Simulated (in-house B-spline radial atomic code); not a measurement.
# Mg⁸⁺: isotopes

Aim: how the levels of Mg⁸⁺ shift from isotope to isotope, through nuclear size; the mass enters as a recoil term, given apart.

The numbers are computed with in-house B-spline radial atomic code version 1 (Dirac-Hartree-Fock, average of configuration, Fermi nucleus, basis-set limit), except any that are marked as measured or tabulated.

## (1) The atom as given

- element: magnesium (Z = 12)
- charge: +8
- electrons: 4
- configuration: 1s2 2s2
- Hamiltonian: Dirac-Coulomb
- nucleus: Fermi, rms radius 3.063 fm

Settings, as recorded:

```ini
Z = 12
electrons = 4.0
configuration = 1s2 2s2
hamiltonian = dirac
method = hf
spin_polarised = False
nucleus = fermi
rms_radius = 3.0626
mass_number = 21
atomic_mass = 21.011705764
speed_of_light = 137.035999084
```

The reference is known from an earlier run: -162.276389 hartree (electron-nucleus part -342.4253, recoil term 0.004236761) in all. Up to eight levels, counted from the top:

| orbital | occupation | energy (eV) | <r> (bohr) |
| --- | --- | --- | --- |
| 1s1/2 | 2 | -1648.91 | 0.1290 |
| 2s1/2 | 2 | -324.28 | 0.5733 |

## (2) Mass number 22

Settings, as recorded:

```ini
Z = 12
electrons = 4.0
configuration = 1s2 2s2
hamiltonian = dirac
method = hf
spin_polarised = False
nucleus = fermi
rms_radius = 3.0688
mass_number = 22
atomic_mass = 21.999570597
speed_of_light = 137.035999084
```

From the run's result record (rounded, not every field):

```text
{
  "status": "converged",
  "scf [iteration, energy, orbital gradient]": [
    [1, -161.149318093, 0.761],
    [2, -162.275541578, 0.0144],
    [3, -162.276150232, 0.0078],
    [4, -162.276321377, 0.00422],
    [5, -162.276388242, 0.000344],
    [6, -162.27638855, 1.43e-05],
    [7, -162.27638855, 1.29e-07]
  ],
  "energy [hartree]": {"total": -162.27638855, "kinetic": 162.899334216, "nuclear": -342.425282237, "coulomb": 26.5107002724, "exact_exchange": -9.26114080153},
  "breit [hartree]": {"gaunt": 0.02500235, "retardation": -0.0003823462, "frequency_dependence": 1.328897e-06},
  "qed [hartree]": {"self_energy": 0.0226136, "uehling": -0.001305698, "wichmann_kroll": 1.77009e-06},
  "recoil [hartree]": 0.004046514,
  "total_with_corrections [hartree]": -162.226411029,
  "orbitals [hartree, bohr; first row names the columns]": [
    ["name", "occ", "eps", "<r>"],
    ["1s1/2", 2.0, -60.596296569, 0.12896],
    ["2s1/2", 2.0, -11.91711797, 0.57328]
  ],
  "sum_r [bohr^k]": {"-1": 28.53545, "1": 1.404482, "2": 0.8129926},
  "energy_minus_base [hartree]": 4.08039938e-07,
  "energy_minus_base_with_corrections [hartree]": -0.00018983865
}
```

Wall time 0.2 s (1 thread, shared host).

energy_minus_base is the energy less that of the reference run.

## (3) Mass number 23

Settings, as recorded:

```ini
Z = 12
electrons = 4.0
configuration = 1s2 2s2
hamiltonian = dirac
method = hf
spin_polarised = False
nucleus = fermi
rms_radius = 3.0425
mass_number = 23
atomic_mass = 22.994123768
speed_of_light = 137.035999084
```

Results of the run:

```text
{
  "status": "converged",
  "scf [iteration, energy, orbital gradient]": [
    [1, -161.149411443, 0.763],
    [2, -162.27554336, 0.0145],
    [3, -162.276151973, 0.00787],
    [4, -162.276323107, 0.00426],
    [5, -162.276389967, 0.000344],
    [6, -162.276390275, 1.44e-05],
    [7, -162.276390275, 1.3e-07]
  ],
  "energy [hartree]": {"total": -162.276390275, "kinetic": 162.899339546, "nuclear": -342.425289442, "coulomb": 26.510700524, "exact_exchange": -9.26114090292},
  "breit [hartree]": {"gaunt": 0.02500235, "retardation": -0.0003823462, "frequency_dependence": 1.328897e-06},
  "qed [hartree]": {"self_energy": 0.0226136, "uehling": -0.001305699, "wichmann_kroll": 1.770091e-06},
  "recoil [hartree]": 0.003871492,
  "total_with_corrections [hartree]": -162.226587776,
  "orbitals [hartree, bohr; first row names the columns]": [
    ["name", "occ", "eps", "<r>"],
    ["1s1/2", 2.0, -60.59629729, 0.12896],
    ["2s1/2", 2.0, -11.917118037, 0.57328]
  ],
  "sum_r [bohr^k]": {"-1": 28.53545, "1": 1.404482, "2": 0.8129926},
  "energy_minus_base [hartree]": -1.3172062e-06,
  "energy_minus_base_with_corrections [hartree]": -0.00036658587
}
```

It took 0.2 s on 1 thread, shared host.

## (4) Mass number 24

Settings, as recorded:

```ini
Z = 12
electrons = 4.0
configuration = 1s2 2s2
hamiltonian = dirac
method = hf
spin_polarised = False
nucleus = fermi
rms_radius = 3.057
mass_number = 24
atomic_mass = 23.985041689
speed_of_light = 137.035999084
```

Results of the run:

```text
{
  "status": "converged",
  "scf [iteration, energy, orbital gradient]": [
    [1, -161.149296195, 0.762],
    [2, -162.27554234, 0.0145],
    [3, -162.276151004, 0.00783],
    [4, -162.276322152, 0.00424],
    [5, -162.276389018, 0.000344],
    [6, -162.276389325, 1.43e-05],
    [7, -162.276389326, 1.29e-07]
  ],
  "energy [hartree]": {"total": -162.276389326, "kinetic": 162.89933662, "nuclear": -342.425285485, "coulomb": 26.5107003869, "exact_exchange": -9.26114084738},
  "breit [hartree]": {"gaunt": 0.02500235, "retardation": -0.0003823462, "frequency_dependence": 1.328897e-06},
  "qed [hartree]": {"self_energy": 0.0226136, "uehling": -0.001305698, "wichmann_kroll": 1.77009e-06},
  "recoil [hartree]": 0.003711545,
  "total_with_corrections [hartree]": -162.226746773,
  "orbitals [hartree, bohr; first row names the columns]": [
    ["name", "occ", "eps", "<r>"],
    ["1s1/2", 2.0, -60.596296893, 0.12896],
    ["2s1/2", 2.0, -11.917118, 0.57328]
  ],
  "sum_r [bohr^k]": {"-1": 28.53545, "1": 1.404482, "2": 0.8129926},
  "energy_minus_base [hartree]": -3.67843938e-07,
  "energy_minus_base_with_corrections [hartree]": -0.00052558324
}
```

Run time: 0.2 s. Hardware: 1 thread, shared host.

## (5) Mass number 25

Settings, as recorded:

```ini
Z = 12
electrons = 4.0
configuration = 1s2 2s2
hamiltonian = dirac
method = hf
spin_polarised = False
nucleus = fermi
rms_radius = 3.0284
mass_number = 25
atomic_mass = 24.985836966
speed_of_light = 137.035999084
```

Results of the run:

```text
{
  "status": "converged",
  "scf [iteration, energy, orbital gradient]": [
    [1, -161.149462133, 0.765],
    [2, -162.275544308, 0.0146],
    [3, -162.2761529, 0.0079],
    [4, -162.276324028, 0.00427],
    [5, -162.276390886, 0.000343],
    [6, -162.276391194, 1.44e-05],
    [7, -162.276391194, 1.29e-07]
  ],
  "energy [hartree]": {"total": -162.276391194, "kinetic": 162.899342404, "nuclear": -342.425293301, "coulomb": 26.5107006606, "exact_exchange": -9.2611409576},
  "breit [hartree]": {"gaunt": 0.02500235, "retardation": -0.0003823462, "frequency_dependence": 1.328897e-06},
  "qed [hartree]": {"self_energy": 0.0226136, "uehling": -0.001305699, "wichmann_kroll": 1.770092e-06},
  "recoil [hartree]": 0.003562881,
  "total_with_corrections [hartree]": -162.226897306,
  "orbitals [hartree, bohr; first row names the columns]": [
    ["name", "occ", "eps", "<r>"],
    ["1s1/2", 2.0, -60.596297674, 0.12896],
    ["2s1/2", 2.0, -11.917118072, 0.57328]
  ],
  "sum_r [bohr^k]": {"-1": 28.53545, "1": 1.404482, "2": 0.8129926},
  "energy_minus_base [hartree]": -2.23609084e-06,
  "energy_minus_base_with_corrections [hartree]": -0.00067611576
}
```

It took 0.2 s on 1 thread, shared host.

## (6) Mass number 26

Settings, as recorded:

```ini
Z = 12
electrons = 4.0
configuration = 1s2 2s2
hamiltonian = dirac
method = hf
spin_polarised = False
nucleus = fermi
rms_radius = 3.0337
mass_number = 26
atomic_mass = 25.982592972
speed_of_light = 137.035999084
```

Results of the run:

```text
{
  "status": "converged",
  "scf [iteration, energy, orbital gradient]": [
    [1, -161.149450299, 0.764],
    [2, -162.275543957, 0.0146],
    [3, -162.276152553, 0.00789],
    [4, -162.276323683, 0.00427],
    [5, -162.276390541, 0.000344],
    [6, -162.276390849, 1.44e-05],
    [7, -162.276390849, 1.3e-07]
  ],
  "energy [hartree]": {"total": -162.276390849, "kinetic": 162.899341353, "nuclear": -342.425291877, "coulomb": 26.5107006126, "exact_exchange": -9.26114093785},
  "breit [hartree]": {"gaunt": 0.02500235, "retardation": -0.0003823462, "frequency_dependence": 1.328897e-06},
  "qed [hartree]": {"self_energy": 0.0226136, "uehling": -0.001305699, "wichmann_kroll": 1.770092e-06},
  "recoil [hartree]": 0.0034262,
  "total_with_corrections [hartree]": -162.227033642,
  "orbitals [hartree, bohr; first row names the columns]": [
    ["name", "occ", "eps", "<r>"],
    ["1s1/2", 2.0, -60.596297529, 0.12896],
    ["2s1/2", 2.0, -11.917118059, 0.57328]
  ],
  "sum_r [bohr^k]": {"-1": 28.53545, "1": 1.404482, "2": 0.8129926},
  "energy_minus_base [hartree]": -1.89119089e-06,
  "energy_minus_base_with_corrections [hartree]": -0.00081245167
}
```

It took 0.2 s on 1 thread, shared host.

## (7) Mass number 27

Settings, as recorded:

```ini
Z = 12
electrons = 4.0
configuration = 1s2 2s2
hamiltonian = dirac
method = hf
spin_polarised = False
nucleus = fermi
rms_radius = 3.0324
mass_number = 27
atomic_mass = 26.984340647
speed_of_light = 137.035999084
```

Results of the run:

```text
{
  "status": "converged",
  "scf [iteration, energy, orbital gradient]": [
    [1, -161.149454017, 0.764],
    [2, -162.275544043, 0.0146],
    [3, -162.276152639, 0.00789],
    [4, -162.276323768, 0.00427],
    [5, -162.276390626, 0.000343],
    [6, -162.276390934, 1.44e-05],
    [7, -162.276390934, 1.29e-07]
  ],
  "energy [hartree]": {"total": -162.276390934, "kinetic": 162.899341584, "nuclear": -342.425292196, "coulomb": 26.5107006203, "exact_exchange": -9.26114094179},
  "breit [hartree]": {"gaunt": 0.02500235, "retardation": -0.0003823462, "frequency_dependence": 1.328897e-06},
  "qed [hartree]": {"self_energy": 0.0226136, "uehling": -0.001305699, "wichmann_kroll": 1.770092e-06},
  "recoil [hartree]": 0.003299008,
  "total_with_corrections [hartree]": -162.227160918,
  "orbitals [hartree, bohr; first row names the columns]": [
    ["name", "occ", "eps", "<r>"],
    ["1s1/2", 2.0, -60.596297566, 0.12896],
    ["2s1/2", 2.0, -11.917118062, 0.57328]
  ],
  "sum_r [bohr^k]": {"-1": 28.53545, "1": 1.404482, "2": 0.8129926},
  "energy_minus_base [hartree]": -1.97584453e-06,
  "energy_minus_base_with_corrections [hartree]": -0.00093972819
}
```

Wall time 0.2 s (1 thread, shared host).

## (8) Results

All values are changes from the reference run; energy changes under 4e-06 eV count as noise.

| change | rms radius (fm) | δ<r²> (fm²) | Δ total energy (eV) | Δ recoil term, not in the total or the levels (eV) | Δ 1s1/2 level (eV) | Δ 2s1/2 level (eV) |
| --- | --- | --- | --- | --- | --- | --- |
| mass number 22 | 3.0688 | +0.038 | +1.11e-05 | -0.005177 | +4.659e-06 | below noise |
| mass number 23 | 3.0425 | -0.123 | -3.584e-05 | -0.009939 | -1.496e-05 | below noise |
| mass number 24 | 3.0570 | -0.034 | -1.001e-05 | -0.01429 | -4.152e-06 | below noise |
| mass number 25 | 3.0284 | -0.208 | -6.085e-05 | -0.01834 | -2.539e-05 | below noise |
| mass number 26 | 3.0337 | -0.176 | -5.146e-05 | -0.02206 | -2.144e-05 | below noise |
| mass number 27 | 3.0324 | -0.184 | -5.377e-05 | -0.02552 | -2.245e-05 | below noise |

What this shows: The total energy moves by 0.292 meV for each fm² of δ<r²> (from mass number 25): a larger nucleus binds the s electrons less. For that pair the recoil (mass) term changes by 0.018 eV against 6.1e-05 eV from size, so mass rules the shift. The recoil term is approximate.
